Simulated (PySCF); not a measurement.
# C3H10AsGa: runs on many settings, part 2 of 2

PySCF 2.14.0. Atoms count from 0. The steps go on from the part before.

### 6 Nuclear shieldings: PBE0/STO-3G

The job: settings as JSON, then the geometry in Å.

```
{"job": {"kind": "nmr", "xc": "PBE0", "basis": "STO-3G", "pop": false}, "charge": 0, "multiplicity": 1}
As     2.365589    -0.431789     0.594911
Ga     0.514744     0.768216    -1.127998
C     -1.145935    -0.327488    -0.883681
C     -1.426185    -0.679610     0.560617
C     -2.250726     0.359649    -0.112883
H      3.511350     0.403856     0.147218
H      3.305515    -1.509506     1.048903
H      2.428497     0.199007     1.947101
H      1.500414     0.728945    -2.357465
H      0.651206     2.024570    -0.174761
H     -1.489063    -1.070016    -1.603769
H     -1.883369    -1.633037     0.787364
H     -0.715551    -0.343168     1.316457
H     -3.279591     0.126076    -0.350869
H     -2.091308     1.392285     0.186943
```

Method: GIAO PBE0/STO-3G NMR shielding, non-relativistic, gas phase.

What it wrote:

```text
coarse grid: 55008 points
cycle   1  E = -4230.7921181745  dE = -4.333e+00  |g| = 7.714e-01  |ddm| = 4.474e+00
cycle   2  E = -4183.6076325363  dE =  4.718e+01  |g| = 7.534e+00  |ddm| = 1.097e+01
cycle   3  E = -4231.0484781340  dE = -4.744e+01  |g| = 3.925e-01  |ddm| = 1.084e+01
cycle   4  E = -4231.1077615234  dE = -5.928e-02  |g| = 1.605e-01  |ddm| = 8.919e-01
cycle   5  E = -4231.1119865208  dE = -4.225e-03  |g| = 1.107e-01  |ddm| = 2.138e-01
cycle   6  E = -4231.1133615956  dE = -1.375e-03  |g| = 9.279e-02  |ddm| = 6.078e-02
cycle   7  E = -4231.1165002989  dE = -3.139e-03  |g| = 1.250e-02  |ddm| = 2.072e-01
cycle   8  E = -4231.1165639698  dE = -6.367e-05  |g| = 6.407e-03  |ddm| = 3.773e-02
cycle   9  E = -4231.1165834703  dE = -1.950e-05  |g| = 1.902e-03  |ddm| = 1.767e-02
cycle  10  E = -4231.1165902259  dE = -6.756e-06  |g| = 8.381e-04  |ddm| = 1.489e-02
final grid: 113712 points
cycle  11  E = -4231.1165965746  dE = -5.334e-06  |g| = 8.113e-04  |ddm| = 1.379e-02
cycle  12  E = -4231.1166009967  dE = -4.422e-06  |g| = 1.182e-03  |ddm| = 1.337e-02
cycle  13  E = -4231.1166024921  dE = -1.495e-06  |g| = 7.069e-04  |ddm| = 3.793e-03
cycle  14  E = -4231.1166138420  dE = -1.135e-05  |g| = 7.914e-04  |ddm| = 3.519e-02
cycle  15  E = -4231.1166309727  dE = -1.713e-05  |g| = 2.005e-03  |ddm| = 7.768e-02
cycle  16  E = -4231.1166361917  dE = -5.219e-06  |g| = 4.947e-04  |ddm| = 2.485e-02
cycle  17  E = -4231.1166395531  dE = -3.361e-06  |g| = 6.343e-04  |ddm| = 4.369e-02
cycle  18  E = -4231.1166399122  dE = -3.591e-07  |g| = 1.758e-04  |ddm| = 5.147e-03
cycle  19  E = -4231.1166401261  dE = -2.139e-07  |g| = 1.193e-04  |ddm| = 5.960e-03
cycle  20  E = -4231.1166402653  dE = -1.392e-07  |g| = 4.132e-04  |ddm| = 6.552e-03
cycle  21  E = -4231.1166404401  dE = -1.748e-07  |g| = 7.700e-05  |ddm| = 5.116e-03
cycle  22  E = -4231.1166405306  dE = -9.053e-08  |g| = 1.109e-04  |ddm| = 3.838e-03
cycle  23  E = -4231.1166406058  dE = -7.517e-08  |g| = 9.683e-05  |ddm| = 3.938e-03
cycle  24  E = -4231.1166406470  dE = -4.119e-08  |g| = 3.497e-05  |ddm| = 2.468e-03
cycle  25  E = -4231.1166406760  dE = -2.900e-08  |g| = 3.209e-05  |ddm| = 1.859e-03
cycle  26  E = -4231.1166407387  dE = -6.270e-08  |g| = 2.428e-05  |ddm| = 5.000e-03
cycle  27  E = -4231.1166407717  dE = -3.304e-08  |g| = 1.314e-05  |ddm| = 5.340e-03
cycle  28  E = -4231.1166407754  dE = -3.665e-09  |g| = 1.462e-05  |ddm| = 1.233e-03
cycle  29  E = -4231.1166407766  dE = -1.266e-09  |g| = 1.092e-05  |ddm| = 4.549e-04
cycle  30  E = -4231.1166407781  dE = -1.449e-09  |g| = 8.053e-06  |ddm| = 5.645e-04
cycle  31  E = -4231.1166407796  dE = -1.528e-09  |g| = 4.599e-06  |ddm| = 9.559e-04
cycle  32  E = -4231.1166407800  dE = -4.102e-10  |g| = 4.246e-06  |ddm| = 2.121e-04
converged SCF energy = -4231.1166407800

GIAO shielding tensors (ppm)
atom      isotropic    diamagn.    paramagn.     s11        s22        s33       span
  0 As    2398.470    2849.834    -451.363   1834.108   2579.648   2781.654    947.545
  1 Ga  -45108.423    2604.900  -47713.323 -156176.989   6580.137  14271.583 170448.572
  2 C      222.074     247.452     -25.379    146.448    234.346    285.427    138.979
  3 C      202.046     250.666     -48.620    144.134    205.204    256.800    112.666
  4 C      226.933     253.597     -26.664    177.604    228.300    274.894     97.290
  5 H        5.744      30.336     -24.591    -63.994     24.441     56.787    120.781
  6 H        2.695      29.541     -26.846    -71.384     34.364     45.105    116.488
  7 H       -6.313      31.530     -37.843    -86.859     32.776     35.144    122.003
  8 H       59.161      30.831      28.330   -320.467     -3.831    501.780    822.247
  9 H     -157.826      32.881    -190.707   -686.212    -17.608    230.341    916.553
 10 H       38.535      31.018       7.517    -27.013     29.314    113.302    140.315
 11 H       21.859      31.396      -9.537    -13.366     33.035     45.907     59.274
 12 H       -3.248      34.335     -37.583   -100.059     32.385     57.930    157.989
 13 H       42.807      30.383      12.424     17.115     43.650     67.656     50.540
 14 H       38.095      32.640       5.455    -28.844     15.022    128.108    156.952
```

Wall time 16 s (1 thread of Arm Neoverse N1, shared host).

In short: σ C3 202.0, C2 222.1, C4 226.9, As0 2398, H9 -157.83, H7 -6.31 ppm.

### 7 Side by side: NMR shifts

Isotropic shieldings (ppm) of some atoms, chosen among heavy atoms and hydrogens apart, with basis size and wall time:

```csv
run,C4,C3,C2,H9,H7,As0,Ga1,functions,time
PBE0/6-31G in acetone,193.5,194.7,198.9,27.78,29.95,2124,1754,101,19 s
PBE0/STO-3G,226.9,202.0,222.1,-157.83,-6.31,2398,-45108,61,16 s
```

### 8 What came out

What follows sums up all 2 parts.

```
                                    quantity                                                                                   value
             lowest singlet (OPBE/def2-SVPD)                                                             4.44 eV (279 nm), f = 0.003
    brightest single state of those computed                                                             state 2, 5.12 eV, f = 0.019
                              lowest triplet                                                                                 4.28 eV
    shieldings of C, H (PBE0/6-31G, acetone)  C4 193.5, C3 194.7, C2 198.9, H8 26.8, H9 27.8, H6 29.4, H7 30.0, H5 30.3 ppm and more
largest coupling of the table (PBE0/pcseg-1)                                                                ¹J(C,H) C4–H13, 164.9 Hz
               range of the shielding of Ga1                                                                      -45108 to 1754 ppm
               property runs in this session                                         5, of which 1 failed and 1 gave unsound results
```

Single values in the summary come from the first sound run of each kind (OPBE/def2-SVPD; PBE0/6-31G; PBE0/pcseg-1), which need not be the best level. The first singlet state (HOMO→LUMO 1.00) lies at 4.44 eV and is weak; of the 3 states computed, the strongest absorption comes from state 2 at 5.12 eV. The lowest triplet lies 0.17 eV below the lowest singlet (triplets in Tamm-Dancoff, singlets in full TDDFT). Hydrogens of an XH3 group are listed apart at this fixed geometry; free rotation makes them one line at their mean. At PBE0/6-31G: The widest tensor belongs to Ga1: span 256 ppm, with a paramagnetic part of -875 ppm. Of the pairs tabulated at PBE0/pcseg-1, C4–H13 couples most strongly (164.9 Hz; Fermi contact 163.4 Hz). Couplings across rotatable bonds belong to this one conformer; where others are populated, the observed values are averages. Across the 2 runs the shielding of Ga1 moves most, between -45108 (PBE0/STO-3G) and 1754 ppm (PBE0/6-31G in acetone). A minimal basis is unusable for shieldings, so that end is no result. Spin-orbit coupling is left out, which matters for shieldings and couplings at and beside the heavy atoms. Couplings from bases without tight functions are rough.
